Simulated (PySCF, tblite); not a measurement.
# C8H10S, a complex of two parts: infrared bands, interaction energy, NMR shifts and core binding energies, part 2 of 3

tblite 0.8.0 and PySCF 2.14.0. Atoms count from 0, parts from 1. Earlier steps stand in the parts before.

## Step 5: NMR shieldings: PBE0/pcSseg-1

The job: settings as JSON, then the geometry in Å.

```
{"job": {"kind": "nmr", "xc": "PBE0", "basis": "pcSseg-1"}, "charge": 0, "multiplicity": 1, "parts": [{"atoms": "0-8", "charge": 0, "multiplicity": 1}, {"atoms": "9-18", "charge": 0, "multiplicity": 1}]}
C      0.662771    -0.667337    -0.358863
C     -0.738015    -0.651027    -0.161760
C     -1.193524     0.569577     0.214473
S      0.075553     1.723790     0.332722
C      1.234697     0.540383    -0.127402
H      1.214524    -1.541214    -0.656738
H     -1.372078    -1.509364    -0.294797
H     -2.198823     0.867713     0.435776
H      2.268391     0.815339    -0.194392
C      1.288211     2.241328     5.315479
C      1.839517     1.092078     4.940937
C      1.606221     0.480294     3.651279
C      2.167063    -0.657730     3.257963
H      0.630210     2.788383     4.659789
H      1.472128     2.677672     6.282118
H      2.501603     0.556713     5.609597
H      0.928190     1.007908     2.993573
H      2.848821    -1.200884     3.892679
H      1.966047    -1.084854     2.290267
```

Method: GIAO PBE0/pcSseg-1 NMR shielding, non-relativistic, gas phase.

What it wrote:

```text
coarse grid: 16512 points
cycle   1  E = -708.3049197163  dE =  1.299e+00  |g| = 4.450e-01  |ddm| = 4.069e+00
cycle   2  E = -708.2855601039  dE =  1.936e-02  |g| = 5.214e-01  |ddm| = 8.991e-01
cycle   3  E = -708.3566637932  dE = -7.110e-02  |g| = 1.110e-01  |ddm| = 5.969e-01
cycle   4  E = -708.3601071539  dE = -3.443e-03  |g| = 2.911e-02  |ddm| = 1.536e-01
cycle   5  E = -708.3603043014  dE = -1.971e-04  |g| = 1.102e-02  |ddm| = 3.116e-02
cycle   6  E = -708.3603332477  dE = -2.895e-05  |g| = 2.916e-03  |ddm| = 1.144e-02
cycle   7  E = -708.3603352340  dE = -1.986e-06  |g| = 8.628e-04  |ddm| = 2.944e-03
final grid: 155136 points
cycle   8  E = -708.4177573751  dE = -3.437e-05  |g| = 1.051e-02  |ddm| = 3.552e-02
cycle   9  E = -708.4177331502  dE =  2.422e-05  |g| = 1.400e-02  |ddm| = 2.266e-02
cycle  10  E = -708.4177850661  dE = -5.192e-05  |g| = 2.142e-03  |ddm| = 1.561e-02
cycle  11  E = -708.4177863914  dE = -1.325e-06  |g| = 3.857e-04  |ddm| = 2.492e-03
cycle  12  E = -708.4177864246  dE = -3.314e-08  |g| = 1.382e-04  |ddm| = 4.120e-04
cycle  13  E = -708.4177864291  dE = -4.578e-09  |g| = 2.906e-05  |ddm| = 1.238e-04
cycle  14  E = -708.4177864293  dE = -1.430e-10  |g| = 1.885e-05  |ddm| = 4.140e-05
converged SCF energy = -708.4177864293

GIAO shielding tensors (ppm)
atom      isotropic    diamagn.    paramagn.     s11        s22        s33       span
  0 C       55.246     255.030    -199.784    -29.470     40.083    155.126    184.595
  1 C       55.516     254.186    -198.670    -29.425     41.249    154.725    184.150
  2 C       52.605     260.689    -208.085    -37.999     49.049    146.764    184.764
  3 S      274.472    1059.415    -784.943    129.930    276.858    416.628    286.698
  4 C       51.285     261.777    -210.492    -39.216     45.389    147.680    186.896
  5 H       24.374      32.987      -8.613     21.764     24.044     27.314      5.550
  6 H       24.354      32.543      -8.189     21.391     24.349     27.323      5.932
  7 H       24.378      32.670      -8.292     21.592     24.378     27.164      5.573
  8 H       24.371      33.844      -9.474     22.501     23.908     26.703      4.202
  9 C       62.385     252.859    -190.474    -44.179     70.649    160.683    204.862
 10 C       40.205     252.545    -212.340    -72.656     45.122    148.150    220.806
 11 C       39.546     257.061    -217.515    -70.902     41.988    147.551    218.454
 12 C       61.174     256.164    -194.990    -42.796     66.945    159.373    202.169
 13 H       26.309      33.436      -7.127     24.164     25.143     29.620      5.456
 14 H       26.406      22.642       3.764     24.550     25.418     29.252      4.701
 15 H       25.316      24.831       0.485     23.385     24.217     28.346      4.961
 16 H       25.618      39.842     -14.224     21.452     24.279     31.124      9.672
 17 H       26.514      29.402      -2.888     24.901     25.558     29.084      4.182
 18 H       26.768      36.715      -9.947     23.440     26.509     30.354      6.914

== part 1 alone, relaxed ==
coarse grid: 8448 points
cycle   1  E = -552.5841723944  dE =  9.160e-01  |g| = 3.163e-01  |ddm| = 2.985e+00
cycle   2  E = -552.5597212849  dE =  2.445e-02  |g| = 4.321e-01  |ddm| = 7.178e-01
cycle   3  E = -552.6100486206  dE = -5.033e-02  |g| = 6.768e-02  |ddm| = 5.021e-01
cycle   4  E = -552.6113079887  dE = -1.259e-03  |g| = 2.485e-02  |ddm| = 1.041e-01
cycle   5  E = -552.6114528217  dE = -1.448e-04  |g| = 7.272e-03  |ddm| = 2.562e-02
cycle   6  E = -552.6114657445  dE = -1.292e-05  |g| = 1.885e-03  |ddm| = 9.206e-03
cycle   7  E = -552.6114664780  dE = -7.335e-07  |g| = 2.001e-04  |ddm| = 1.748e-03
final grid: 78072 points
cycle   8  E = -552.6439347499  dE = -1.409e-05  |g| = 8.130e-03  |ddm| = 2.738e-02
cycle   9  E = -552.6439125161  dE =  2.223e-05  |g| = 1.201e-02  |ddm| = 1.935e-02
cycle  10  E = -552.6439514485  dE = -3.893e-05  |g| = 1.130e-03  |ddm| = 1.339e-02
cycle  11  E = -552.6439518136  dE = -3.651e-07  |g| = 2.929e-04  |ddm| = 1.424e-03
cycle  12  E = -552.6439518344  dE = -2.075e-08  |g| = 4.160e-05  |ddm| = 2.769e-04
cycle  13  E = -552.6439518348  dE = -3.994e-10  |g| = 1.566e-05  |ddm| = 6.396e-05
converged SCF energy = -552.6439518348

GIAO shielding tensors (ppm)
atom      isotropic    diamagn.    paramagn.     s11        s22        s33       span
  0 C       56.086     251.803    -195.717    -28.322     41.944    154.635    182.957
  1 C       56.101     251.800    -195.699    -28.277     41.954    154.628    182.906
  2 C       53.144     258.313    -205.169    -36.933     49.692    146.674    183.607
  3 S      278.233    1055.911    -777.678    130.131    287.326    417.243    287.112
  4 C       53.102     258.314    -205.212    -36.969     49.665    146.611    183.581
  5 H       24.444      30.733      -6.289     21.405     24.460     27.467      6.061
  6 H       24.446      30.736      -6.289     21.407     24.464     27.468      6.061
  7 H       24.493      30.688      -6.195     21.551     24.605     27.323      5.772
  8 H       24.489      30.683      -6.194     21.548     24.600     27.319      5.771

== part 2 alone, relaxed ==
coarse grid: 8064 points
cycle   1  E = -155.7192497123  dE =  3.707e-01  |g| = 3.139e-01  |ddm| = 2.741e+00
cycle   2  E = -155.7239861862  dE = -4.736e-03  |g| = 2.948e-01  |ddm| = 5.218e-01
cycle   3  E = -155.7474814961  dE = -2.350e-02  |g| = 2.110e-02  |ddm| = 2.560e-01
cycle   4  E = -155.7474543027  dE =  2.719e-05  |g| = 2.393e-02  |ddm| = 3.334e-02
cycle   5  E = -155.7475989256  dE = -1.446e-04  |g| = 1.342e-03  |ddm| = 1.790e-02
cycle   6  E = -155.7475993318  dE = -4.062e-07  |g| = 1.116e-04  |ddm| = 1.456e-03
final grid: 77064 points
cycle   7  E = -155.7727334382  dE = -2.099e-05  |g| = 6.088e-03  |ddm| = 2.501e-02
cycle   8  E = -155.7727342135  dE = -7.752e-07  |g| = 5.860e-03  |ddm| = 9.760e-03
cycle   9  E = -155.7727434332  dE = -9.220e-06  |g| = 6.453e-04  |ddm| = 5.012e-03
cycle  10  E = -155.7727435341  dE = -1.009e-07  |g| = 1.483e-04  |ddm| = 5.882e-04
cycle  11  E = -155.7727435396  dE = -5.465e-09  |g| = 9.035e-06  |ddm| = 9.827e-05
cycle  12  E = -155.7727435396  dE = -1.734e-11  |g| = 7.011e-07  |ddm| = 1.041e-05
converged SCF energy = -155.7727435396

GIAO shielding tensors (ppm)
atom      isotropic    diamagn.    paramagn.     s11        s22        s33       span
  0 C       61.650     254.224    -192.574    -46.220     69.902    161.269    207.488
  1 C       40.225     255.256    -215.031    -73.744     46.048    148.371    222.115
  2 C       40.221     255.258    -215.037    -73.786     46.060    148.390    222.177
  3 C       61.614     254.227    -192.613    -46.262     69.854    161.250    207.511
  4 H       26.179      31.283      -5.103     23.368     25.698     29.471      6.103
  5 H       26.265      29.713      -3.448     23.958     25.600     29.236      5.277
  6 H       25.102      32.361      -7.259     22.528     24.356     28.422      5.894
  7 H       25.101      32.360      -7.259     22.526     24.354     28.423      5.897
  8 H       26.180      31.286      -5.106     23.369     25.702     29.469      6.100
  9 H       26.266      29.717      -3.451     23.960     25.599     29.238      5.278
```

Wall time 48 s (1 thread of Arm Neoverse V1, shared host); peak memory 1.1 GiB.

Shifts follow as δ = σ(reference) − σ, with reference shieldings (ppm) from runs at the same level and on the same kind of geometry: ¹H TMS 31.72, ¹³C TMS 186.9, ³³S CS2 504. The references are single molecules in the gas phase.

```csv
atoms,environment,σ (ppm),δ (ppm)
C11,"carbon bonded to 2 C, H",39.5,147.4
C10,"carbon bonded to 2 C, H",40.2,146.7
C4,"carbon bonded to C, S, H",51.3,135.6
C2,"carbon bonded to C, S, H",52.6,134.3
C0,"carbon bonded to 2 C, H",55.2,131.7
C1,"carbon bonded to 2 C, H",55.5,131.4
C12,"carbon bonded to C, 2 H",61.2,125.8
C9,"carbon bonded to C, 2 H",62.4,124.5
H6,hydrogen on a carbon bonded to 2 C,24.35,7.36
H8,"hydrogen on a carbon bonded to C, S",24.37,7.35
H5,hydrogen on a carbon bonded to 2 C,24.37,7.34
H7,"hydrogen on a carbon bonded to C, S",24.38,7.34
H15,hydrogen on a carbon bonded to 2 C,25.32,6.40
H16,hydrogen on a carbon bonded to 2 C,25.62,6.10
H13,hydrogen on a carbon bonded to C,26.31,5.41
H14,hydrogen on a carbon bonded to C,26.41,5.31
H17,hydrogen on a carbon bonded to C,26.51,5.20
H18,hydrogen on a carbon bonded to C,26.77,4.95
S3,sulfur bonded to 2 C,274,229
```

The run also stored atomic charges by several schemes (e):

```
atoms  Mulliken    IAO  Hirshfeld  ESP fit
   C0     -0.08  -0.19      -0.07    -0.12
   C1     -0.06  -0.18      -0.07    -0.13
   C2     -0.26  -0.32      -0.08    -0.29
   S3      0.20   0.34       0.12     0.08
   C4     -0.26  -0.32      -0.07    -0.28
   C9     -0.15  -0.31      -0.10    -0.44
  C10     -0.18  -0.13      -0.05    -0.12
  C11     -0.21  -0.13      -0.05     0.01
  C12     -0.16  -0.31      -0.10    -0.50
```

Mayer bond orders: C0–C1 1.27, C1–C2 1.59, C2–S3 1.17, S3–C4 1.18, C4–C0 1.59, C9–C10 1.90, C10–C11 1.09, C11–C12 1.91.

Ring of atoms C0, C1, C2, S3, C4: NICS(0) -12.8, NICS(1) -11.3, NICS(1)zz -29.6 ppm (means of both faces).

What binding changes (parts relaxed alone, same level, their own basis):

| atom | σ alone (ppm) | σ in the cluster | shift on binding (ppm) |
| --- | --- | --- | --- |
| S3 | 278.23 | 274.47 | +3.76 |
| C4 | 53.10 | 51.28 | +1.82 |
| C0 | 56.09 | 55.25 | +0.84 |
| C9 | 61.65 | 62.38 | -0.73 |
| C11 | 40.22 | 39.55 | +0.68 |
| H16 | 25.10 | 25.62 | -0.52 |
| H18 | 26.27 | 26.77 | -0.50 |
| H17 | 26.18 | 26.51 | -0.33 |
| H15 | 25.10 | 25.32 | -0.21 |

## Step 6: Core-electron binding energies: SCAN, X2C

The job, as its differences from that of step 5:

```diff
@@ -1,2 +1,2 @@
-{"job": {"kind": "nmr", "xc": "PBE0", "basis": "pcSseg-1"}, "charge": 0, "multiplicity": 1, "parts": [{"atoms": "0-8", "charge": 0, "multiplicity": 1}, {"atoms": "9-18", "charge": 0, "multiplicity": 1}]}
+{"job": {"kind": "xps", "holes": 3}, "charge": 0, "multiplicity": 1, "parts": [{"atoms": "0-8", "charge": 0, "multiplicity": 1}, {"atoms": "9-18", "charge": 0, "multiplicity": 1}]}
 C      0.662771    -0.667337    -0.358863
```

Method: delta-SCF UKS SCAN, pcX-2 on the ionised atom, pcseg-1 elsewhere, spin-free X2C.

What it wrote:

```text
ground state, core basis on atom 2 (C), 211 functions
  cycle   1  E = -709.77571210  |g| = 5.94e-01
  cycle   2  E = -709.65895362  |g| = 8.59e-01
  cycle   3  E = -709.86242741  |g| = 2.15e-01
  cycle   4  E = -709.87685205  |g| = 4.86e-02
  cycle   5  E = -709.87732985  |g| = 2.85e-02
  cycle   6  E = -709.87752952  |g| = 8.23e-03
  cycle   7  E = -709.87754665  |g| = 3.80e-03
  cycle   8  E = -709.87755016  |g| = 1.21e-03
  cycle   9  E = -709.87754777  |g| = 4.65e-04
  E(ground) = -709.90763784 Eh
hole in C 1s of atom 2
  cycle   1  E = -698.60136539  |g| = 1.52e+00
  cycle   2  E = -695.71523678  |g| = 2.51e+00
  cycle   3  E = -698.80511105  |g| = 7.80e-01
  cycle   4  E = -699.04109340  |g| = 4.94e-01
  cycle   5  E = -698.95326991  |g| = 4.80e-01
  cycle   6  E = -699.18650034  |g| = 1.18e-01
  cycle   7  E = -699.19355287  |g| = 6.15e-02
  cycle   8  E = -699.19521672  |g| = 3.85e-02
  cycle   9  E = -699.19619028  |g| = 1.40e-02
  cycle  10  E = -699.19633130  |g| = 7.82e-03
  cycle  11  E = -699.19639453  |g| = 4.46e-03
  cycle  12  E = -699.19644207  |g| = 3.96e-03
  cycle  13  E = -699.19649667  |g| = 2.79e-03
  cycle  14  E = -699.19652959  |g| = 1.78e-03
  cycle  15  E = -699.19653495  |g| = 1.31e-03
  cycle  16  E = -699.19653615  |g| = 7.76e-04
  cycle  17  E = -699.19653743  |g| = 4.59e-04
  E(ion) = -699.22697049 Eh   <S^2> = 0.8005   hole on atom = 1.000   binding energy = 290.636 eV
ground state, core basis on atom 3 (S), 222 functions
  cycle   1  E = -710.02647882  |g| = 4.05e-01
  cycle   2  E = -710.02604432  |g| = 5.73e-02
  cycle   3  E = -710.02429163  |g| = 9.78e-02
  cycle   4  E = -710.02686151  |g| = 1.23e-02
  cycle   5  E = -710.02687300  |g| = 9.50e-03
  cycle   6  E = -710.02690116  |g| = 5.33e-04
  cycle   7  E = -710.02690069  |g| = 3.40e-04
  E(ground) = -710.04215300 Eh
hole in S 2p of atom 3
  cycle   1  E = -703.30968966  |g| = 1.53e+00
  cycle   2  E = -701.32181100  |g| = 2.03e+00
  cycle   3  E = -703.24056168  |g| = 8.93e-01
  cycle   4  E = -703.70590713  |g| = 2.79e-01
  cycle   5  E = -703.72923626  |g| = 2.11e-01
  cycle   6  E = -703.75254485  |g| = 3.62e-02
  cycle   7  E = -703.75274858  |g| = 2.96e-02
  cycle   8  E = -703.75324462  |g| = 9.29e-03
  cycle   9  E = -703.75329004  |g| = 3.37e-03
  cycle  10  E = -703.75329463  |g| = 2.05e-03
  cycle  11  E = -703.75329619  |g| = 7.38e-04
  cycle  12  E = -703.75329726  |g| = 5.30e-04
  cycle  13  E = -703.75329837  |g| = 2.64e-04
  E(ion) = -703.77491767 Eh   <S^2> = 0.7540   hole on atom = 1.001   binding energy = 170.540 eV
  2p3/2 = 170.004 eV   2p1/2 = 171.239 eV
ground state, core basis on atom 11 (C), 211 functions
  cycle   1  E = -709.87591184  |g| = 6.55e-02
  cycle   2  E = -709.87511754  |g| = 6.21e-02
  cycle   3  E = -709.87589215  |g| = 3.44e-02
  cycle   4  E = -709.87621466  |g| = 1.26e-02
  cycle   5  E = -709.87626041  |g| = 1.45e-03
  cycle   6  E = -709.87626120  |g| = 4.97e-04
  E(ground) = -709.90631391 Eh
hole in C 1s of atom 11
  cycle   1  E = -698.63210747  |g| = 1.51e+00
  cycle   2  E = -696.25528812  |g| = 2.32e+00
  cycle   3  E = -698.85472348  |g| = 7.42e-01
  cycle   4  E = -699.03241402  |g| = 5.36e-01
  cycle   5  E = -699.16969235  |g| = 2.45e-01
  cycle   6  E = -699.20428867  |g| = 8.22e-02
  cycle   7  E = -699.20752038  |g| = 3.37e-02
  cycle   8  E = -699.20822367  |g| = 1.73e-02
  cycle   9  E = -699.20851328  |g| = 1.12e-02
  cycle  10  E = -699.20869478  |g| = 7.77e-03
  cycle  11  E = -699.20892279  |g| = 6.99e-03
  cycle  12  E = -699.20912809  |g| = 7.07e-03
  cycle  13  E = -699.20932163  |g| = 3.83e-03
  cycle  14  E = -699.20939163  |g| = 2.90e-03
  cycle  15  E = -699.20941098  |g| = 2.26e-03
  cycle  16  E = -699.20941461  |g| = 1.07e-03
  cycle  17  E = -699.20941574  |g| = 6.28e-04
  cycle  18  E = -699.20941748  |g| = 2.35e-04
  E(ion) = -699.23788447 Eh   <S^2> = 0.9019   hole on atom = 1.000   binding energy = 290.303 eV

== part 1 alone, relaxed ==
ground state, core basis on atom 2 (C), 125 functions
  cycle   1  E = -553.89725904  |g| = 4.42e-01
  cycle   2  E = -553.79051320  |g| = 7.37e-01
  cycle   3  E = -553.94443327  |g| = 1.37e-01
  cycle   4  E = -553.95015476  |g| = 4.70e-02
  cycle   5  E = -553.95071279  |g| = 1.65e-02
  cycle   6  E = -553.95077866  |g| = 5.46e-03
  cycle   7  E = -553.95078338  |g| = 1.48e-03
  cycle   8  E = -553.95078445  |g| = 1.41e-03
  cycle   9  E = -553.95078513  |g| = 6.82e-05
  E(ground) = -553.97140508 Eh
hole in C 1s of atom 2
  cycle   1  E = -542.67772225  |g| = 1.52e+00
  cycle   2  E = -541.34996585  |g| = 2.17e+00
  cycle   3  E = -543.05704530  |g| = 6.13e-01
  cycle   4  E = -543.12872074  |g| = 4.72e-01
  cycle   5  E = -543.26204083  |g| = 1.16e-01
  cycle   6  E = -543.26823189  |g| = 2.80e-02
  cycle   7  E = -543.26859952  |g| = 1.52e-02
  cycle   8  E = -543.26873198  |g| = 8.87e-03
  cycle   9  E = -543.26880751  |g| = 5.03e-03
  cycle  10  E = -543.26886660  |g| = 3.87e-03
  cycle  11  E = -543.26890748  |g| = 2.33e-03
  cycle  12  E = -543.26893250  |g| = 1.32e-03
  cycle  13  E = -543.26893782  |g| = 5.47e-04
  cycle  14  E = -543.26893981  |g| = 1.95e-04
  E(ion) = -543.29004130 Eh   <S^2> = 0.8002   hole on atom = 1.000   binding energy = 290.655 eV
ground state, core basis on atom 3 (S), 136 functions
  cycle   1  E = -554.09947532  |g| = 4.05e-01
  cycle   2  E = -554.09914159  |g| = 5.28e-02
  cycle   3  E = -554.09771052  |g| = 8.87e-02
  cycle   4  E = -554.09982954  |g| = 1.09e-02
  cycle   5  E = -554.09983348  |g| = 8.93e-03
  cycle   6  E = -554.09985819  |g| = 5.32e-04
  cycle   7  E = -554.09985736  |g| = 3.27e-04
  E(ground) = -554.10533522 Eh
hole in S 2p of atom 3
  cycle   1  E = -547.38704238  |g| = 1.52e+00
  cycle   2  E = -546.74085308  |g| = 1.66e+00
  cycle   3  E = -547.47431786  |g| = 7.54e-01
  cycle   4  E = -547.78828192  |g| = 2.61e-01
  cycle   5  E = -547.81890299  |g| = 1.16e-01
  cycle   6  E = -547.82508842  |g| = 3.60e-02
  cycle   7  E = -547.82571521  |g| = 9.54e-03
  cycle   8  E = -547.82575836  |g| = 1.33e-03
  cycle   9  E = -547.82575722  |g| = 1.91e-03
  cycle  10  E = -547.82575920  |g| = 6.93e-04
  cycle  11  E = -547.82576026  |g| = 2.56e-04
  E(ion) = -547.83836583 Eh   <S^2> = 0.7542   hole on atom = 1.001   binding energy = 170.533 eV
  2p3/2 = 169.996 eV   2p1/2 = 171.231 eV

== part 2 alone, relaxed ==
ground state, core basis on atom 2 (C), 117 functions
  cycle   1  E = -155.89870602  |g| = 4.23e-01
  cycle   2  E = -155.88507214  |g| = 4.75e-01
  cycle   3  E = -155.94956497  |g| = 6.14e-02
  cycle   4  E = -155.95014523  |g| = 4.08e-02
  cycle   5  E = -155.95058934  |g| = 5.29e-03
  cycle   6  E = -155.95059049  |g| = 4.76e-03
  cycle   7  E = -155.95059751  |g| = 1.02e-03
  cycle   8  E = -155.95059737  |g| = 3.60e-04
  E(ground) = -155.95685142 Eh
hole in C 1s of atom 2
  cycle   1  E = -144.69855227  |g| = 1.51e+00
  cycle   2  E = -143.91323544  |g| = 1.89e+00
  cycle   3  E = -145.15488288  |g| = 4.91e-01
  cycle   4  E = -145.22304591  |g| = 2.92e-01
  cycle   5  E = -145.26668605  |g| = 7.43e-02
  cycle   6  E = -145.26922548  |g| = 2.63e-02
  cycle   7  E = -145.26955820  |g| = 2.09e-02
  cycle   8  E = -145.26989257  |g| = 9.45e-03
  cycle   9  E = -145.27009828  |g| = 6.64e-03
  cycle  10  E = -145.27031682  |g| = 5.31e-03
  cycle  11  E = -145.27055766  |g| = 3.12e-03
  cycle  12  E = -145.27059389  |g| = 1.72e-03
  cycle  13  E = -145.27060597  |g| = 6.19e-04
  cycle  14  E = -145.27060684  |g| = 2.37e-04
  E(ion) = -145.27567012 Eh   <S^2> = 0.8946   hole on atom = 1.000   binding energy = 290.650 eV
```

It took 95 s on 1 thread of Arm Neoverse V1, shared host; peak memory 0.5 GiB.

Binding energies by hole, beside the orbital energy of the ground state; the difference holds orbital relaxation and, for a density functional, its self-interaction error:

```
      hole  stands for               environment  ΔSCF (eV; 2p as the shell's mean)  −ε (eV)   ⟨S²⟩
 C1s on C2          C2  carbon bonded to C, S, H                             290.64    274.5  0.800
 S2p on S3          S3      sulfur bonded to 2 C                             170.42    158.9  0.754
C1s on C11         C11   carbon bonded to 2 C, H                  290.30 (doubtful)    273.6  0.902
```

Doubtful: the ion did not converge, its hole moved, or its ⟨S²⟩ is well above 0.75.

With the spin-orbit splitting: S3 2p3/2 170.00, 2p1/2 171.24 eV. The table gives each 2p level as the mean over the whole 2p shell (two parts 2p3/2, one part 2p1/2), which differs a little from the single hole in the log.

What binding changes (parts relaxed alone, same level, their own basis):

```csv
hole,alone (eV),in the cluster,change (eV)
C1s on C2,290.65,290.64,-0.02
S2p on S3,170.41,170.42,+0.01
```

(Part 2 of 3 ends here.)
